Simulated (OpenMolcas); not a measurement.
**SnGeH6 (SMILES [GeH3][SnH3]): a chain of runs**

Aim: the energy (HF/ANO-R0), then a single-point energy (CASSCF(2,2)/ANO-R1), then an energy scan (CASPT2(2,2)/ANO-R1), then an energy scan (SC-NEVPT2(2,2)/ANO-R1), then the energy along one coordinate (MC-PDFT[tPBE](2,2)/ANO-R1) of SnGeH6. 

The calculation is run with OpenMolcas 26.06.

## (1) The system as given

SnGeH6: 8 atoms, total charge 0, spin state singlet. SMILES: `[GeH3][SnH3]`. Geometry: relaxed at PBE0-D4/def2-TZVP.

Bond lengths: Ge1–Sn2 2.595 Å, Ge1–H3 1.538 Å, Ge1–H4 1.538 Å, Ge1–H5 1.538 Å, Sn2–H6 1.707 Å, Sn2–H7 1.707 Å, Sn2–H8 1.707 Å. Some angles: Ge1–Sn2–H6 110.4°, Ge1–Sn2–H7 110.5°, Ge1–Sn2–H8 110.4°, Sn2–Ge1–H3 110.4°, Sn2–Ge1–H4 110.4°, Sn2–Ge1–H5 110.4°, H6–Sn2–H7 108.5°, H6–Sn2–H8 108.5°, H7–Sn2–H8 108.5°, H3–Ge1–H4 108.5°.

## (2) The energy at HF/ANO-R0 (sfX2C) (run 1)

Contents of struct.xyz:

```xyz
8

Ge    -0.754100     0.285800    -1.041300
Sn     0.751500    -0.290300     0.992300
H     -1.830800     1.307300    -0.639500
H     -1.453400    -0.978600    -1.567000
H      0.087500     0.886500    -2.179300
H     -0.187600    -0.932800     2.265200
H      1.931000    -1.444200     0.553800
H      1.547900     1.109100     1.560100
```

Contents of step1.inp:

```
* GeH6Sn Hartree-Fock
>>> EXPORT MOLCAS_PRINT=2

&GATEWAY
  Coord = struct.xyz
  Basis = ANO-R0
  Group = NoSym

&SEWARD

&SCF
  PrOrbitals = 0

&LOCALISATION
  Occupied
  Freeze
  Pipek-Mezey

&LOCALISATION
  FileOrb = $Project.LocOrb
  Virtual
  Pipek-Mezey
```

Run with:

```bash
$ export MOLCAS_MEM=1860
$ pymolcas step1.inp > step1.log
```

Output (excerpt; [...] marks lines left out):

```text
--- Start Module: gateway ---
[...]
--- Stop Module: gateway /rc=_RC_ALL_IS_WELL_ ---
[...]
      Basis functions           51
[...]
       Convergence after   8 Iterations
[...]
::    Total SCF energy                              -8273.9142371461
[...]
      Total spin, S                                     0.0000000000
[...]
      Total electronic charge=   88.000000
      Total            charge=   -0.000000
[...]
      Dipole Moment (debye):
      Origin of the operator (angstrom)=    0.1724   -0.0687    0.2101
                   X= -1.5767E-01               Y=  6.0537E-02               Z= -2.1581E-01           Total=  2.7404E-01
      Quadrupole Moment (debye*angstrom):
[...]
--- Start Module: localisation ---
[...]
--- Stop Module: localisation /rc=_RC_ALL_IS_WELL_ ---
--- Start Module: localisation ---
[...]
--- Stop Module: localisation /rc=_RC_ALL_IS_WELL_ ---
[...]
```

It took 12 s on 1 thread of Intel Xeon Platinum 8259CL at 2.50GHz (Skylake/Cascade Lake), shared host; peak memory 0.41 GiB.

## (3) A single-point energy at CASSCF(2,2)/ANO-R1 (sfX2C, RICD fitting) (run 2)

struct.xyz is that of step 2.

Contents of step2.inp:

```
&GATEWAY
  Coord = struct.xyz
  Basis = ANO-R0
  Group = NoSym

&SEWARD

&RASSCF
  FileOrb = $CurrDir/step1.LocOrb
  Alter = 1
  1 38 44
  Spin = 1
  Nactel = 2 0 0
  Inactive = 43
  Ras2 = 2
  OrbListing = Nothing
>>> COPY $Project.RunFile RUNFIL1
>>> COPY $Project.RasOrb INPORB

&GATEWAY
  Coord = struct.xyz
  Basis = ANO-R1
  Group = NoSym
  RICD

&SEWARD
>>> COPY $Project.RunFile RUNFIL2

&EXPBAS

&RASSCF
  FileOrb = $Project.ExpOrb
  Spin = 1
  Nactel = 2 0 0
  Inactive = 43
  Ras2 = 2
  OrbListing = Nothing
  OrbAppear = Compact
```

Run with:

```bash
$ export MOLCAS_MEM=1860
$ pymolcas step2.inp > step2.log
```

Output (excerpt; [...] marks lines left out):

```text
--- Start Module: gateway ---
[...]
      Basis functions           51
[...]
      Number of active orbitals                  2
[...]
      Spin quantum number                      0.0
[...]
      Active orbitals                            2
[...]
      Number of CSFs                             3
[...]
      Number of root(s) required                 1
[...]
      Convergence after 10 iterations
[...]
      printout of CI-coefficients larger than  0.05 for root  1
      energy=   -8273.921949
      conf/sym  11     Coeff  Weight
             1  20   0.99523 0.99048
             3  02  -0.09759 0.00952
      Natural orbitals and occupation numbers for root  1
      sym 1:   1.980953   0.019047
      ************************************************************************************************************************
      *                                                    Final results                                                     *
[...]
::    RASSCF root number  1 Total energy:  -8273.92194902
[...]
      Basis functions          112
[...]
      Convergence after 12 iterations
[...]
::    RASSCF root number  1 Total energy:  -8274.45417280
[...]
      Total electronic charge=   88.000000
      Total            charge=   -0.000000
[...]
```

It took 47 s on 1 thread of Intel Xeon Platinum 8259CL at 2.50GHz (Skylake/Cascade Lake), shared host; peak memory 0.41 GiB.

## (4) The energy along one coordinate at CASPT2(2,2)/ANO-R1 (sfX2C, RICD fitting, ipea shift 0.25 Eh, pt2 variant SS) (run 3)

Contents of step3.inp:

```
* GeH6Sn CASPT2
>>> EXPORT MOLCAS_PRINT=2
>>> COPY $CurrDir/step2.RasOrb $Project.RasOrb
>>> ForEach K in (1, 2, 3, 4, 5, 6, 7, 8, 9)

&GATEWAY
  Coord=$CurrDir/point$K.xyz
  Basis=ANO-R1
  Group=NoSym
  RICD

&SEWARD

&RASSCF
  FileOrb=$Project.RasOrb
  Spin=1
  Nactel=2 0 0
  Inactive=43
  Ras2=2
  OrbListing=Nothing
  OrbAppear=Compact

&CASPT2
  Imaginary=0.2
  Frozen=27
>>> EndDo
```

Run with:

```bash
$ export MOLCAS_MEM=1860
$ pymolcas step3.inp > step3.log
```

Output:

```text
--- Start Module: gateway ---

                                              &GATEWAY

                       available to each process: 1.9 GB of memory, 1 thread

++    Symmetry information:
      ---------------------

                    Character Table for C1

                             E
                    a        1  x, y, xy, Rz, z, xz, Ry, yz, Rx, I
--

++    Basis set information:
      ----------------------

      Basis set label: GE.ANO-R...5S4P3D1F.

      Electronic valence basis set:
      ------------------
      Associated Effective Charge  32.000000 au
      Associated Actual Charge     32.000000 au
      Nuclear Model: Finite nucleus - Gaussian distribution
        Gaussian exponent, Xi/bohr**(-2):  2.52356E+08

      Shell  nPrim  nBasis  Cartesian Spherical Contaminant
         s      20       5        X
         p      15       4        X
         d       9       3                 X
         f       6       1                 X

      Basis set label: SN.ANO-R...6S5P3D1F.

      Electronic valence basis set:
      ------------------
      Associated Effective Charge  50.000000 au
      Associated Actual Charge     50.000000 au
      Nuclear Model: Finite nucleus - Gaussian distribution
        Gaussian exponent, Xi/bohr**(-2):  1.90677E+08

      Shell  nPrim  nBasis  Cartesian Spherical Contaminant
         s      23       6        X
         p      18       5        X
         d      12       3                 X
         f       6       1                 X

      Basis set label: H.ANO-R...2S1P.

      Electronic valence basis set:
      ------------------
      Associated Effective Charge   1.000000 au
      Associated Actual Charge      1.000000 au
      Nuclear Model: Finite nucleus - Gaussian distribution
        Gaussian exponent, Xi/bohr**(-2):  2.12482E+09

      Shell  nPrim  nBasis  Cartesian Spherical Contaminant
         s       7       2        X
         p       4       1        X
--

++    Molecular structure info:
      -------------------------

                    ************************************************
                    **** Cartesian Coordinates / bohr, angstrom ****
                    ************************************************

     Center  Label                x              y              z                     x              y              z
        1      GE1             -1.628288       0.732909      -1.891926             -0.861653       0.387839      -1.001164
        2      SN2              1.216883      -0.355762       1.951021              0.643947      -0.188261       1.032436
        3      H3              -3.459711       2.470439      -1.208480             -1.830800       1.307300      -0.639500
[... 4 lines of this table left out ...]
        8      H8               2.721861       2.288721       3.024008              1.440347       1.211139       1.600236

                    ***************************************
                    *    InterNuclear Distances / bohr    *
                    ***************************************

               1 GE1           2 SN2           3 H3            4 H4            5 H5            6 H6
    1 GE1      0.000000
    2 SN2      4.903922        0.000000
    3 H3       2.615380        6.311924        0.000000
    4 H4       2.905566        6.514859        4.483664        0.000000
    5 H5       2.905619        6.514706        4.483634        4.715949        0.000000
    6 H6       6.744721        3.226394        7.464197        7.627124        9.090174        0.000000
    7 H7       6.746880        3.226393        8.842329        7.598659        7.629555        5.236583
    8 H8       6.746166        3.226383        7.493918        9.091340        7.597881        5.236445

               7 H7            8 H8
    7 H7       0.000000
    8 H8       5.236535        0.000000

                    *******************************************
                    *    InterNuclear Distances / angstrom    *
                    *******************************************

               1 GE1           2 SN2           3 H3            4 H4            5 H5            6 H6
    1 GE1      0.000000
    2 SN2      2.595044        0.000000
    3 H3       1.384000        3.340127        0.000000
    4 H4       1.537559        3.447515        2.372653        0.000000
    5 H5       1.537587        3.447434        2.372637        2.495573        0.000000
    6 H6       3.569153        1.707334        3.949883        4.036100        4.810313        0.000000
    7 H7       3.570295        1.707334        4.679159        4.021037        4.037387        2.771080
    8 H8       3.569917        1.707328        3.965611        4.810930        4.020626        2.771007

               7 H7            8 H8
    7 H7       0.000000
    8 H8       2.771055        0.000000

                    **************************************
                    *    Valence Bond Angles / degree    *
                    **************************************
                          Atom centers                 Phi
                      3 H3       1 GE1      4 H4       108.49
                      3 H3       1 GE1      5 H5       108.49
                      4 H4       1 GE1      5 H5       108.49
--

            Nuclear Potential Energy            446.88183381 au

--- Stop Module: gateway /rc=_RC_ALL_IS_WELL_ ---
--- Module gateway spent 13 seconds ---

--- Start Module: seward ---

                                              &SEWARD

                       available to each process: 1.9 GB of memory, 1 thread

[... 127 lines left out ...]
      Convergence after 11 iterations
[... 12 lines left out ...]
      conf/sym  11     Coeff  Weight
[... 14 lines left out ...]
      RASSCF energy for state  1                  -8274.44402975
[... 42 lines left out ...]
      Dipole Moment (debye):
[... 137 lines left out ...]
      Imaginary shift                            0.20
[... 51 lines left out ...]
      Total energy:           -8275.3793995710
[... 284 lines left out ...]
                                         RASSCF iterations: Energy and convergence statistics
[... 22 lines left out ...]
      energy=   -8274.454175
[... 11 lines left out ...]
++    Final optimization conditions:
[... 17 lines left out ...]
      Von Neumann Entropy (Root   1) =  0.08836
[... 124 lines left out ...]
 ###    WARNING: User changed nr of frozen orbitals.                         ###
[... 89 lines left out ...]
      Reference energy:       -8274.4541753528
[... 214 lines left out ...]
      Nuclear repulsion energy =  444.11842241
[... 90 lines left out ...]
      printout of CI-coefficients larger than  0.05 for root  1
[... 9 lines left out ...]
      *                                                    Final results                                                     *
[... 19 lines left out ...]
::    RASSCF root number  1 Total energy:  -8274.44937541
[... 113 lines left out ...]
      Spin density orbitals for root   1 are written to the SPDORB.1 file
[... 98 lines left out ...]
  FINAL CASPT2 RESULT:
[... 29 lines left out ...]
::    CASPT2 Root  1     Total energy:  -8275.37959799
[... 275 lines left out ...]
      Note: transformation to natural orbitals
[... 8 lines left out ...]
      Natural orbitals and occupation numbers for root  1
[... 20 lines left out ...]
      Final state energy(ies):
[... 113 lines left out ...]
      Natural orbitals for root   1 are written to the RASORB.1 file
[... 72 lines left out ...]
 Compute H0 matrices for state    1
[... 34 lines left out ...]
      Reference weight:           0.84259
[... 288 lines left out ...]
      Convergence after 11 iterations
[... 12 lines left out ...]
      conf/sym  11     Coeff  Weight
[... 14 lines left out ...]
      RASSCF energy for state  1                  -8274.39924203
[... 42 lines left out ...]
      Dipole Moment (debye):
[... 135 lines left out ...]
      Imaginary shift                            0.20
[... 49 lines left out ...]
      Total energy:           -8275.3241656042
[... 281 lines left out ...]
                                         RASSCF iterations: Energy and convergence statistics
[... 22 lines left out ...]
      energy=   -8274.367484
[... 11 lines left out ...]
++    Final optimization conditions:
[... 17 lines left out ...]
      Von Neumann Entropy (Root   1) =  0.50231
[... 122 lines left out ...]
 ###    WARNING: User changed nr of frozen orbitals.                         ###
[... 87 lines left out ...]
      Reference energy:       -8274.3674836683
[... 215 lines left out ...]
      Nuclear repulsion energy =  437.65204724
[... 90 lines left out ...]
      printout of CI-coefficients larger than  0.05 for root  1
[... 9 lines left out ...]
      *                                                    Final results                                                     *
[... 19 lines left out ...]
::    RASSCF root number  1 Total energy:  -8274.34471223
[... 111 lines left out ...]
      Spin density orbitals for root   1 are written to the SPDORB.1 file
[... 96 lines left out ...]
  FINAL CASPT2 RESULT:
[... 30 lines left out ...]
::    CASPT2 Root  1     Total energy:  -8275.26678186
[... 275 lines left out ...]
      Note: transformation to natural orbitals
[... 8 lines left out ...]
      Natural orbitals and occupation numbers for root  1
[... 20 lines left out ...]
      Final state energy(ies):
[... 113 lines left out ...]
      Natural orbitals for root   1 are written to the RASORB.1 file
[... 72 lines left out ...]
 Compute H0 matrices for state    1
[... 32 lines left out ...]
      Reference weight:           0.84323
[... 292 lines left out ...]
      Convergence after  9 iterations
[... 12 lines left out ...]
      conf/sym  11     Coeff  Weight
[... 14 lines left out ...]
      RASSCF energy for state  1                  -8274.32989537
[... 42 lines left out ...]
      Dipole Moment (debye):
[... 65 lines left out ...]
      NBO located      1.000 non-bonded electrons on atom SN2
      NBO located      1.000 non-bonded electrons on atom SN2
      NBO located      1.000 non-bonded electrons on atom SN2
      NBO located      1.000 non-bonded electrons on atom SN2
      NBO located      1.000 non-bonded electrons on atom SN2
      NBO located      1.000 non-bonded electrons on atom SN2
      NBO located      1.000 non-bonded electrons on atom SN2
      NBO located      1.000 non-bonded electrons on atom SN2
      NBO located      1.000 non-bonded electrons on atom SN2
      The remaining    8.982 electrons are to be considered as diffuse
--

--

      Average orbitals are written to the RASORB file
      Natural orbitals for root   1 are written to the RASORB.1 file
      Spin density orbitals for root   1 are written to the SPDORB.1 file

--- Stop Module: rasscf /rc=_RC_ALL_IS_WELL_ ---
--- Module rasscf spent 8 seconds ---

--- Start Module: caspt2 ---

                                              &CASPT2

                       available to each process: 1.9 GB of memory, 1 thread

 ###############################################################################
 ###    WARNING: User changed nr of frozen orbitals.                         ###
 ###############################################################################

++    Wave function specifications:
      -----------------------------

      Number of closed shell electrons          32
      Number of electrons in active shells       2
      Max number of holes in RAS1 space          0
      Max number of electrons in RAS3 space      0
      Number of inactive orbitals               16
      Number of active orbitals                  2
      Number of secondary orbitals              67
      Spin quantum number                      0.0
      State symmetry                             1
      Number of CSFs                             3
      Number of CASSCF root(s) available         1
      CASPT2 state passed to geometry opt.       1
      A file JOBMIX will be created
      This is a CASSCF or RASSCF reference function
--

++    Orbital specifications:
      -----------------------

      Symmetry species                           1
                                                 a
      Frozen orbitals                           27
      Inactive orbitals                         16
      Active orbitals                            2
      Secondary orbitals                        67
      Deleted orbitals                           0
      Number of basis functions                112
--

++    CASPT2 specifications:
      ----------------------

      Type of calculation                        SS-CASPT2
      Fock operator                              state-specific
      IPEA shift                                 0.25
      Real shift                                 0.00
      Imaginary shift                            0.20
      The input orbitals will be transformed to quasi-canonical
--

--------------------------------------------------------------------------------
 Estimated memory requirements:
  POLY3 :                   250070
  RHS:                      898516
  SIGMA :                   869616
  PRPCTL:                        0
 Available workspace:    232484308

++ CASPT2 computation for group   1

********************************************************************************
 Multi-State initialization phase begins for group   1
--------------------------------------------------------------------------------
********************************************************************************
 Compute H0 matrices for state    1
--------------------------------------------------------------------------------
--------------------------------------------------------------------------------
 H0 matrices have been computed.

********************************************************************************
  CASPT2 EQUATION SOLUTION
--------------------------------------------------------------------------------

  Total nr of CASPT2 parameters:
   Before reduction:      771893
   After  reduction:      759948

 Variance of |WF0>:       7.4485099806

 The contributions to the second order correlation energy in atomic units.
-----------------------------------------------------------------------------------------------------------------------------
  IT.      VJTU        VJTI        ATVX        AIVX        VJAI        BVAT        BJAT        BJAI        TOTAL       RNORM
-----------------------------------------------------------------------------------------------------------------------------
   1     0.000000   -0.000013    0.000000   -0.003714   -0.008114   -0.000046   -0.027359   -0.879055   -0.918301    0.000895
   2     0.000000   -0.000013    0.000000   -0.003746   -0.008117   -0.000046   -0.027367   -0.879063   -0.918353    0.000094
   3     0.000000   -0.000013    0.000000   -0.003747   -0.008117   -0.000046   -0.027366   -0.879063   -0.918352    0.000009
   4     0.000000   -0.000013    0.000000   -0.003747   -0.008117   -0.000046   -0.027366   -0.879062   -0.918351    0.000001
-----------------------------------------------------------------------------------------------------------------------------

  FINAL CASPT2 RESULT:

      Reference energy:       -8274.3298953675
      E2 (Non-variational):      -0.9183511347
      Shift correction:          -0.0026394457
      E2 (Variational):          -0.9209905804
      Total energy:           -8275.2508859479
      Residual norm:              0.0000001319
      Reference weight:           0.84352

      Contributions to the CASPT2 correlation energy
      Active & Virtual Only:         -0.0000462626
      One Inactive Excited:          -0.0311126872
      Two Inactive Excited:          -0.8871921849

++ Denominators, etc.
--------------------------------------------------------------------------------------------------------------
 Report on small energy denominators, large coefficients, and large energy contributions.
CASE  SYMM ACTIVE-MIX  NON-ACTIVE INDICES          DENOMINATOR     RHS VALUE       COEFFICIENT     CONTRIBUTION
VJTU     1  Mu1.0001  In1.043                       0.29005763     -0.00000018     -0.00077549      0.00000000
BJAIP    1  Se1.049 In1.041 Se1.049 In1.041         1.21754376      0.03184445     -0.02555347     -0.00081374
BJAIM    1  Se1.108 In1.028 Se1.109 In1.031        16.17543896      0.29353908     -0.01814444     -0.00532610
BJAIM    1  Se1.108 In1.028 Se1.110 In1.031        16.27462233     -0.28528608      0.01752687     -0.00500017
BJAIM    1  Se1.102 In1.029 Se1.103 In1.031        13.23791714      0.27214142     -0.02055303     -0.00559333
BJAIM    1  Se1.110 In1.029 Se1.111 In1.032        16.33449739      0.29916438     -0.01831214     -0.00547834
BJAIM    1  Se1.106 In1.030 Se1.106 In1.032        16.07969993     -0.31082121      0.01932706     -0.00600726
--

   (Skipping property calculation,
    use PROP keyword to activate)
--

  Total CASPT2 energies:
::    CASPT2 Root  1     Total energy:  -8275.25088595

  A NEW JOBIPH FILE NAMED 'JOBMIX' IS PREPARED.
********************************************************************************
--- Stop Module: caspt2 /rc=_RC_ALL_IS_WELL_ ---
--- Module caspt2 spent 3 seconds ---

>>> END FOREACH

.##################.
.# Happy landing! #.
.##################.

    Timing: Wall=333.36 User=312.72 System=19.29
```

Run time: 5.6 min. Hardware: 1 thread of Intel Xeon Platinum 8259CL at 2.50GHz (Skylake/Cascade Lake), shared host; peak memory 0.29 GiB.

The scan, from its lowest point:

| H3–Ge1 (Å) | energy (kJ/mol) |
| --- | --- |
| 1.384 | 19.2 |
| 1.538 | 0.0 |
| 1.691 | 18.7 |
| 1.922 | 76.8 |
| 2.230 | 164.2 |
| 2.614 | 252.4 |
| 3.075 | 314.9 |
| 3.690 | 346.8 |
| 4.613 | 356.6 |

(Continued in part 2 of 3.)
